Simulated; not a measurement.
# Zr3B2: one candidate structure, part 2 of 2

Aim: relax Zr3B2 from this start, Ni3S2 type (R32, No. 155), and see where it ends.

DFT PBE, scalar-relativistic, plane waves, PAW. The steps go on from the part before.

**4. Full relaxation**

The input, input.yaml:

```yaml
crystal:
  lattice:
    - [2.9363191389, 1.6952846453, 2.9905515159]
    - [-2.9363191389, 1.6952846453, 2.9905515159]
    - [0.0, -3.3905692905, 2.9905515159]
  atoms:
    - { symbol: Zr, position: [0.5, 0.1868441244, 0.8131558756] }
    - { symbol: Zr, position: [0.8131558756, 0.5, 0.1868441244] }
    - { symbol: Zr, position: [0.1868441244, 0.8131558756, 0.5] }
    - { symbol: B, position: [0.3163457016, 0.3163457016, 0.3163457016] }
    - { symbol: B, position: [0.6836542984, 0.6836542984, 0.6836542984] }
basis:
  ecutwfc: 420
kpoints:
  mp_grid: { grid: [9, 9, 9] }
hamiltonian:
  xc: pbe
scf:
  occupations: { method: gaussian, width: 0.1 }
output:
  forces: true
  stress: true
  eigenvalues: true
relax:
  adjacent_minimum: "off"
  f_tol: 0.01
  max_steps: 80
  cell: { stress_tol: 0.05 }
```

Run with:

```sh
> dft run input.yaml --threads 1 --pin off --max-ram 2560MiB --backend cpu --events-out ev --progress --plain --runs-dir out
```

Log:

```text
Warning: RAYON_NUM_THREADS=1 ignored (pool sized by the plan → 1); use --threads N
Engine: dft, x86_64-unknown-linux-gnu
Pseudopotentials: kind: paw
Pseudopotential: Zr, paw, valence charge 12, recommended cutoff 420 eV (normal), Zr.paw
Pseudopotential: B, paw, valence charge 3, recommended cutoff 420 eV (normal), B.paw
Functional definition: PBE
  parameter kappa = 0.804
  parameter beta = 0.06672455060314922
  exchange = pbe_x(kappa = kappa, mu = beta*pi^2/3)
  correlation = pbe_c(beta = beta)
Crystal: 5 atoms, lattice volume = 89.320 Å³
Basis set: ecut = 420 eV, 1743 PW (Γ), exchange–correlation on 64×64×64 points (8 copies of the dense FFT grid, shifted against one another)
Bands: 26, of which v1, the nominal top of the filled ones, is band 21 counted from 1 (20 counted from 0)
Symmetry: 6 space group operations
Space group: R32 (ITA 155), of the structure as read, at distance tolerance 4.5e-5 Å
k-points: 85 of 729 (time reversal used)
Non-local potential: Zr, projectors of the file, l = 0: 3, l = 1: 2, l = 2: 2, l = 3: 2
Non-local potential: B, projectors of the file, l = 0: 2, l = 1: 2, l = 2: 1
PAW form: soft (Blöchl's): semilocal exchange-correlation on the pseudo side does not see the compensation charge
PAW one-centre angular grid: Zr, 590 points (default); XC on 64 Gauss nodes
PAW one-centre angular grid: B, 110 points (default); XC on 64 Gauss nodes
Initial density: superposition of atomic densities (neutral atoms: chi_scale 0, normalization atom), corrected by the library's trained network
Initial wavefunctions: pseudopotential atomic-orbital guess
Functional: x = pbe(κ = 0.804, μ = 0.2195149727645171), c = pbe(β = 0.06672455060314922)
SCF iter   1: F=—  HF=-12862.860549 eV  |F-HF|=—  |Δ(HF+E_count)|=         —  Δρ=6.62e-3  dr2=3.98e-2  ethr=1.77e-3  ⟨swp⟩=4.1  Hψ=8898  notcnv=0
preconditioner: auto → Kerker (q_TF=auto, 2.406 Å⁻¹)  [metal: Δε(μ)=0.009 eV  Ē_g=3.887 eV  σ=0.100 eV  W_gap=0.05  n_scr=20 (ndim 8)  ℏωp=16.7 eV  f_vac=0.000  D(μ)=3.50/eV (n_scr^D=26)]
SCF iter   2: F=—  HF=-12862.853696 eV  |F-HF|=—  |Δ(HF+E_count)|=   6.85e-3  Δρ=3.63e-3  dr2=1.16e-2  ethr=9.48e-5  ⟨swp⟩=1.2  Hψ=2985  notcnv=0
SCF iter   3: F=—  HF=-12862.852024 eV  |F-HF|=—  |Δ(HF+E_count)|=   1.67e-3  Δρ=9.04e-4  dr2=9.68e-4  ethr=2.75e-5  ⟨swp⟩=2.2  Hψ=2719  notcnv=0
SCF iter   4: F=—  HF=-12862.851903 eV  |F-HF|=—  |Δ(HF+E_count)|=   1.21e-4  Δρ=2.23e-4  dr2=6.61e-5  ethr=2.31e-6  ⟨swp⟩=2.0  Hψ=2809  notcnv=0
SCF iter   5: F=—  HF=-12862.851878 eV  |F-HF|=—  |Δ(HF+E_count)|=   2.51e-5  Δρ=4.45e-5  dr2=2.05e-6  ethr=1.57e-7  ⟨swp⟩=2.4  Hψ=3026  notcnv=0
SCF iter   6: F=-12862.851878 eV  HF=-12862.851878 eV  |F-HF|=1.06e-8  |Δ(HF+E_count)|=   2.94e-8  Δρ=8.14e-6  dr2=5.56e-8  ethr=2.38e-10  ⟨swp⟩=4.2  Hψ=9736  notcnv=0
SCF 1 converged in 6 iterations: F = -12862.851878 eV  dr2 = 5.56e-8
relax step   1: F+E_penalty+E_count = -12862.85187826 eV  Δ(F+E_penalty+E_count) = +0.000e0 eV  max|allowed force component| = 1.325e-2 eV/Å  Δτ_max = 0.0000 Å  P = +0.003 GPa  Ω = 89.320 Å³  (6 SCF iters, dr2 threshold 1.00e-7 eV, accepted)
Crystal: 5 atoms, lattice volume = 89.372 Å³
Initial density: handed on by an earlier stage of this run
Initial wavefunctions: those handed on with the density
iter 1 solved again at ethr=7.27e-7 eV; its pass at ethr=3.10e-3 eV (dr2=3.05e-4 eV) is discarded
SCF iter   1: F=—  HF=-12862.851937 eV  |F-HF|=—  |Δ(HF+E_count)|=         —  Δρ=4.58e-4  dr2=3.09e-4  ethr=7.27e-7  ⟨swp⟩=2.0  Hψ=10301  notcnv=0
preconditioner: auto → Kerker (q_TF=auto, 2.406 Å⁻¹)  [metal: Δε(μ)=0.013 eV  Ē_g=3.912 eV  σ=0.100 eV  W_gap=0.07  n_scr=20 (ndim 8)  ℏωp=16.7 eV  f_vac=0.000  D(μ)=3.51/eV (n_scr^D=26)]
SCF iter   2: F=—  HF=-12862.851889 eV  |F-HF|=—  |Δ(HF+E_count)|=   4.72e-5  Δρ=2.48e-4  dr2=8.79e-5  ethr=7.27e-7  ⟨swp⟩=1.0  Hψ=2213  notcnv=0
SCF iter   3: F=—  HF=-12862.851849 eV  |F-HF|=—  |Δ(HF+E_count)|=   4.01e-5  Δρ=5.13e-5  dr2=6.48e-6  ethr=2.09e-7  ⟨swp⟩=2.0  Hψ=2784  notcnv=0
SCF iter   4: F=—  HF=-12862.851849 eV  |F-HF|=—  |Δ(HF+E_count)|=   5.67e-7  Δρ=1.83e-5  dr2=3.98e-7  ethr=1.54e-8  ⟨swp⟩=2.0  Hψ=2778  notcnv=0
SCF iter   5: F=-12862.851849 eV  HF=-12862.851849 eV  |F-HF|=5.71e-10  |Δ(HF+E_count)|=   6.55e-8  Δρ=2.82e-6  dr2=8.69e-9  ethr=2.61e-11  ⟨swp⟩=3.4  Hψ=9073  notcnv=0
SCF 2 converged in 5 iterations: F = -12862.851849 eV  dr2 = 8.69e-9
relax step   2: F+E_penalty+E_count = -12862.85184867 eV  Δ(F+E_penalty+E_count) = +2.959e-5 eV  max|allowed force component| = 1.393e-2 eV/Å  Δτ_max = 0.0043 Å  P = +0.007 GPa  Ω = 89.372 Å³  energy of the carried Pulay correction = -2.134e-5 eV  (5 SCF iters, dr2 threshold 1.10e-8 eV, rejected (line search))
Crystal: 5 atoms, lattice volume = 89.350 Å³
iter 1 solved again at ethr=2.18e-7 eV; its pass at ethr=3.10e-3 eV (dr2=9.17e-5 eV) is discarded
SCF iter   1: F=—  HF=-12862.851942 eV  |F-HF|=—  |Δ(HF+E_count)|=         —  Δρ=2.50e-4  dr2=9.24e-5  ethr=2.18e-7  ⟨swp⟩=2.0  Hψ=10210  notcnv=0
preconditioner: auto → Kerker (q_TF=auto, 2.406 Å⁻¹)  [metal: Δε(μ)=0.011 eV  Ē_g=3.910 eV  σ=0.100 eV  W_gap=0.06  n_scr=20 (ndim 8)  ℏωp=16.7 eV  f_vac=0.000  D(μ)=3.57/eV (n_scr^D=26)]
SCF iter   2: F=—  HF=-12862.851908 eV  |F-HF|=—  |Δ(HF+E_count)|=   3.42e-5  Δρ=1.34e-4  dr2=2.54e-5  ethr=2.18e-7  ⟨swp⟩=1.0  Hψ=2214  notcnv=0
SCF iter   3: F=—  HF=-12862.851902 eV  |F-HF|=—  |Δ(HF+E_count)|=   5.68e-6  Δρ=2.88e-5  dr2=1.95e-6  ethr=6.04e-8  ⟨swp⟩=2.0  Hψ=2754  notcnv=0
SCF iter   4: F=—  HF=-12862.851903 eV  |F-HF|=—  |Δ(HF+E_count)|=   1.08e-6  Δρ=9.72e-6  dr2=1.07e-7  ethr=4.64e-9  ⟨swp⟩=2.0  Hψ=2783  notcnv=0
SCF iter   5: F=—  HF=-12862.851903 eV  |F-HF|=—  |Δ(HF+E_count)|=   1.67e-8  Δρ=1.50e-6  dr2=2.48e-9  ethr=2.56e-10  ⟨swp⟩=2.5  Hψ=2873  notcnv=0
SCF iter   6: F=—  HF=-12862.851903 eV  |F-HF|=—  |Δ(HF+E_count)|=  8.37e-11  Δρ=3.52e-7  dr2=1.23e-10  ethr=5.89e-12  ⟨swp⟩=2.5  Hψ=3367  notcnv=0
SCF iter   7: F=-12862.851903 eV  HF=-12862.851903 eV  |F-HF|=0.00e0  |Δ(HF+E_count)|=  9.09e-12  Δρ=5.88e-8  dr2=3.15e-12  ethr=1.00e-12  ⟨swp⟩=4.0  Hψ=7855  notcnv=0
SCF 3 converged in 7 iterations: F = -12862.851903 eV  dr2 = 3.15e-12
relax step   3: F+E_penalty+E_count = -12862.85190303 eV  Δ(F+E_penalty+E_count) = -2.477e-5 eV  max|allowed force component| = 4.983e-4 eV/Å  Δτ_max = 0.0020 Å  P = -0.002 GPa  Ω = 89.350 Å³  energy of the carried Pulay correction = -1.260e-5 eV  (7 SCF iters, accepted)
Initial wavefunctions: pseudopotential atomic-orbital guess (no wavefunctions were taken with the density)
iter 1 solved again at ethr=3.01e-8 eV; its pass at ethr=3.10e-3 eV (dr2=1.26e-5 eV) is discarded
SCF iter   1: F=—  HF=-12862.851934 eV  |F-HF|=—  |Δ(HF+E_count)|=         —  Δρ=8.55e-7  dr2=2.62e-10  ethr=3.01e-8  ⟨swp⟩=3.8  Hψ=15058  notcnv=0
eigensolver tolerance schedule: the retry pair's looser diagonalisation over-reported the residual by 48302.41 of it (diagonalisation noise at 0.88 of the residual, at the tolerance the schedule requests for it); recorded, not acted on — ethr = c·dr2/N_el stays at c = 1.0e-1
preconditioner: auto → Kerker (q_TF=auto, 2.406 Å⁻¹)  [metal: Δε(μ)=0.012 eV  Ē_g=3.910 eV  σ=0.100 eV  W_gap=0.07  n_scr=20 (ndim 8)  ℏωp=16.7 eV  f_vac=0.000  D(μ)=3.56/eV (n_scr^D=26)]
SCF iter   2: F=—  HF=-12862.851915 eV  |F-HF|=—  |Δ(HF+E_count)|=   1.91e-5  Δρ=4.30e-7  dr2=9.48e-11  ethr=1.00e-12  ⟨swp⟩=3.1  Hψ=5801  notcnv=0
SCF iter   3: F=-12862.851915 eV  HF=-12862.851915 eV  |F-HF|=4.00e-11  |Δ(HF+E_count)|=  3.46e-11  Δρ=2.87e-7  dr2=2.71e-11  ethr=1.00e-12  ⟨swp⟩=5.0  Hψ=6877  notcnv=0
SCF 4 converged in 3 iterations: F = -12862.851915 eV  dr2 = 2.71e-11
relax step   4: F+E_penalty+E_count = -12862.85191535 eV  Δ(F+E_penalty+E_count) = -1.232e-5 eV  max|allowed force component| = 4.971e-4 eV/Å  Δτ_max = 0.0000 Å  P = -0.002 GPa  Ω = 89.350 Å³  stress off target by 6.06e-3 GPa  SCF on the basis re-selected at this cell (its energy is not comparable with the rows above)  (3 SCF iters)
basis re-selected at this cell: Δ(F+E_penalty+E_count) = -1.232e-5 eV, ΔP = +0.000 GPa vs the last step (what re-selecting the basis moved, of the pressure what is left beyond the Pulay correction that the steps carried, after the strain that the cell walked since its last selection, with what the two solves' SCF thresholds leave and, on support functions, any second-order correction that the steps lacked; it is no measure of the basis error at this ecutwfc). This SCF's stress stands 6.06e-3 GPa from its target on what of the cell is left free (relax.cell.stress_tol is 5.00e-2 GPa) and its largest allowed force component is 4.97e-4 eV/Å (relax.f_tol is 1.00e-2 eV/Å): within both
SCF converged after 3 iterations
Free energy (F): -12862.851915 eV
Harris-Foulkes:  -12862.851915 eV  (|F-HF|=4.00e-11)
Internal energy: -12862.834130 eV  (E = F + TS)
E sigma→0 (E₀):  -12862.843023 eV
Entropy (-TS):   -0.017785 eV (-3.557 meV/atom)
Fermi energy:    11.895203 eV
--- Per-component energies (eV) ---
  E_band       = -314.519886
  E_kinetic    = 1091.878028
  E_local      = -2158.637873  (includes V_loc(G=0)·N_el)
  E_nonlocal   = 265.203849
  E_hartree    = 690.455013
  E_xc         = -547.949355
  E_vxc        = -647.373413  (∫ρ·V_xc dr)
  E_paw        = -9019.248117  (= ΣΔE_a)
  E_vpaw       = -246.500465  (= ΣTr[D̂ρ^β])
  E_aug_tail   = 0.000070  (compensation charges beyond the density's cutoff)
  E_ewald      = -3184.535745
  E_smearing   = -0.017785  (= −TS)
  E_closure    = 0.000000  (closes the sum)
  Σ components = -12862.851915   (vs F -12862.851915, Δ=0.00e0)
--- Forces (eV/Å), atoms counted from 1 ---
  atom   1  Zr    -0.00024857     0.00043054    -0.00000000
  atom   2  Zr    -0.00024857    -0.00043054     0.00000000
  atom   3  Zr     0.00049714     0.00000000     0.00000000
  atom   4  B      0.00000000     0.00000000     0.00046346
  atom   5  B      0.00000000    -0.00000000    -0.00046346
  max |Σ_I F_I| component: 2.13e-16 eV/Å
--- Stress (GPa, compression-positive) ---
       -0.006064       0.000000      -0.000000
        0.000000      -0.006064       0.000000
       -0.000000       0.000000       0.006016
  P = ⅓ Tr σ = -0.0020 GPa (-0.020 kbar)
--- Band table (eV; the first three rows and the last of 85) ---
  k-point 0: bands = ["-36.5612", "-36.4198", "-36.4198", "-14.7603", "-14.7335", "-14.7335", "-14.6769", "-14.6769", "-14.6287", "-14.3760", "-14.3760", "-14.0859", "3.9027", "6.0461", "9.1392", "9.1392", "9.9511", "10.7636", "11.0862", "11.1537", "11.1537", "11.2380", "13.1629", "13.1629", "13.7731", "13.7731"]
  k-point 1: bands = ["-36.5577", "-36.4318", "-36.4112", "-14.8091", "-14.7776", "-14.7124", "-14.6705", "-14.6322", "-14.5873", "-14.3901", "-14.3768", "-14.0971", "4.0024", "6.0329", "9.0008", "9.3162", "9.9100", "10.6631", "10.9013", "11.1613", "11.2533", "11.4933", "13.0695", "13.1944", "13.3778", "14.1477"]
  k-point 2: bands = ["-36.5476", "-36.4473", "-36.4055", "-14.8755", "-14.7967", "-14.7413", "-14.6392", "-14.5735", "-14.5120", "-14.4174", "-14.3809", "-14.1296", "4.2838", "5.9752", "8.9547", "9.4100", "9.7920", "10.4894", "10.7716", "11.2563", "11.3733", "11.8784", "12.8537", "13.0637", "13.3828", "14.2964"]
  k-point 84: bands = ["-36.4775", "-36.4670", "-36.4535", "-15.0542", "-14.8535", "-14.7751", "-14.7247", "-14.6413", "-14.3176", "-14.3032", "-14.2866", "-14.2047", "6.4846", "6.5677", "8.2632", "9.3349", "9.5360", "10.6550", "10.7662", "11.0391", "11.9251", "12.5331", "12.6222", "13.2994", "13.5129", "13.7466"]
--- Relaxed structure (3 steps of the walk, 2 accepted, 1 SCFs on fresh bases) ---
  F+E_penalty+E_count = -12862.85191535 eV   max|allowed force component| = 4.971e-4 eV/Å   (the final SCF, on the basis selected at the relaxed cell)
  cell:  # Å, volume = 89.3504 Å³
    - [2.937141136178617, 1.6957592256373106, 2.989898333854145]
    - [-2.937141136178617, 1.6957592256373106, 2.989898333854145]
    - [7.167362448225643e-35, -3.391518451224632, 2.989898333882497]
  atoms:
    - { symbol: Zr, position: [0.4999999999999998, 0.18718111622057443, 0.8128188837794255] }
    - { symbol: Zr, position: [0.8128188837794255, 0.5, 0.18718111622057454] }
    - { symbol: Zr, position: [0.18718111622057454, 0.8128188837794255, 0.5] }
    - { symbol: B, position: [0.31622408960571735, 0.31622408960571735, 0.3162240896057173] }
    - { symbol: B, position: [0.6837759103942825, 0.6837759103942825, 0.6837759103942826] }
```

Run time: 2.1 min. Hardware: 1 thread of an x86-64 CPU, shared host; peak memory 0.48 GiB.

Step by step:

| step | energy from step 1 (eV/cell) | largest force component (eV/Å) | pressure (GPa) | volume (Å³) |
| --- | --- | --- | --- | --- |
| 1 | 0.0000 | 0.0132 | 0.00 | 89.32 |
| 2 | 0.0000 | 0.0139 | 0.01 | 89.37 |
| 3 | 0.0000 | 0.0005 | 0.00 | 89.35 |
| 4 | 0.0000 | 0.0005 | 0.00 | 89.35 |

Step 1 is the start. Step 4 repeats the geometry before it on a plane-wave basis chosen anew for that cell, so its energy need not be comparable with the rows above. Step 2 was tried and not accepted.

Lengths and angles in the start's conventional setting:

|  | before | after | change |
| --- | --- | --- | --- |
| a (Å) | 5.873 | 5.874 | 0.0 % |
| b (Å) | 5.873 | 5.874 | 0.0 % |
| c (Å) | 8.972 | 8.970 | 0.0 % |
| volume (Å³/atom) | 17.86 | 17.87 | 0.0 % |
| shortest distance (Å) | 2.425 | 2.426 | 0.0 % |
| space group (0.01 Å) | R32 | R32 | same |

Forces and stress were held to the start's 6 operations: a distortion of lower symmetry was not tested.

**5. A run with other settings**

The input, input.yaml:

```yaml
crystal:
  lattice:
    - [2.9371411362, 1.6957592256, 2.9898983339]
    - [-2.9371411362, 1.6957592256, 2.9898983339]
    - [0.0, -3.3915184512, 2.9898983339]
  atoms:
    - { symbol: Zr, position: [0.5, 0.1871811162, 0.8128188838] }
    - { symbol: Zr, position: [0.8128188838, 0.5, 0.1871811162] }
    - { symbol: Zr, position: [0.1871811162, 0.8128188838, 0.5] }
    - { symbol: B, position: [0.3162240896, 0.3162240896, 0.3162240896] }
    - { symbol: B, position: [0.6837759104, 0.6837759104, 0.6837759104] }
basis:
  ecutwfc: "400 K"
kpoints:
  mp_grid: { grid: [9, 9, 9] }
hamiltonian:
  xc: pbe
scf:
  occupations: { method: gaussian, width: 0.1 }
  max_iter: 75
output:
  forces: true
  eigenvalues: true
  stress: true
```

Run with:

```sh
> dft run input.yaml --threads 1 --pin off --max-ram 2560MiB --backend cpu --events-out ev --progress --plain --runs-dir out
```

Log:

```text
Error: inconsistent input (basis.ecutwfc, kpoints): the smallest per-k basis holds n_pw = 0 plane waves (k-point 1, counted from 0 among those solved) but the deck needs at least 22 band(s) per channel, and no run solves more bands than the smallest per-k basis has plane waves; raise basis.ecutwfc until the smallest per-k basis, which caps the automatic band count, holds at least 22 plane waves
```

Run time: 0.17 s. Hardware: 1 thread, shared host; peak memory 0.08 GiB.

**6. What went wrong**

The run ended at the input check. It says: «inconsistent input (basis.ecutwfc, kpoints): the smallest per-k basis holds n_pw = 0 plane waves (k-point 1, counted from 0 among those solved) but the deck needs at least 22 band(s) per channel ...»

The suspect setting: basis.ecutwfc is 400 K. The trouble is the unit typed with the number. At this value the smallest basis holds 0 plane waves, fewer than the 22 bands to be solved.

What to do: set basis.ecutwfc to 420.

**7. Results**

What follows sums up all 2 parts. Changes of volume or cell count from the first structure of part 1.

Formation energies count from the elements, computed with the same settings in runs not shown here.

```
                          quantity                                                                       value
               cell (conventional)  a = 5.874 Å, b = 5.874 Å, c = 8.970 Å, α = 90.00°, β = 90.00°, γ = 120.00°
                       space group                                                               R32 (No. 155)
                            volume                                                               17.87 Å³/atom
                   gap on the mesh                                                                none (metal)
formation energy from the elements                                                              +0.098 eV/atom
```

The space group stayed R32, and from the first guess the volume went from 11.61 to 17.87 Å³/atom. The formation energy of +0.10 eV/atom is positive, so the elements lie lower than this structure; another structure of the compound can lie lower.
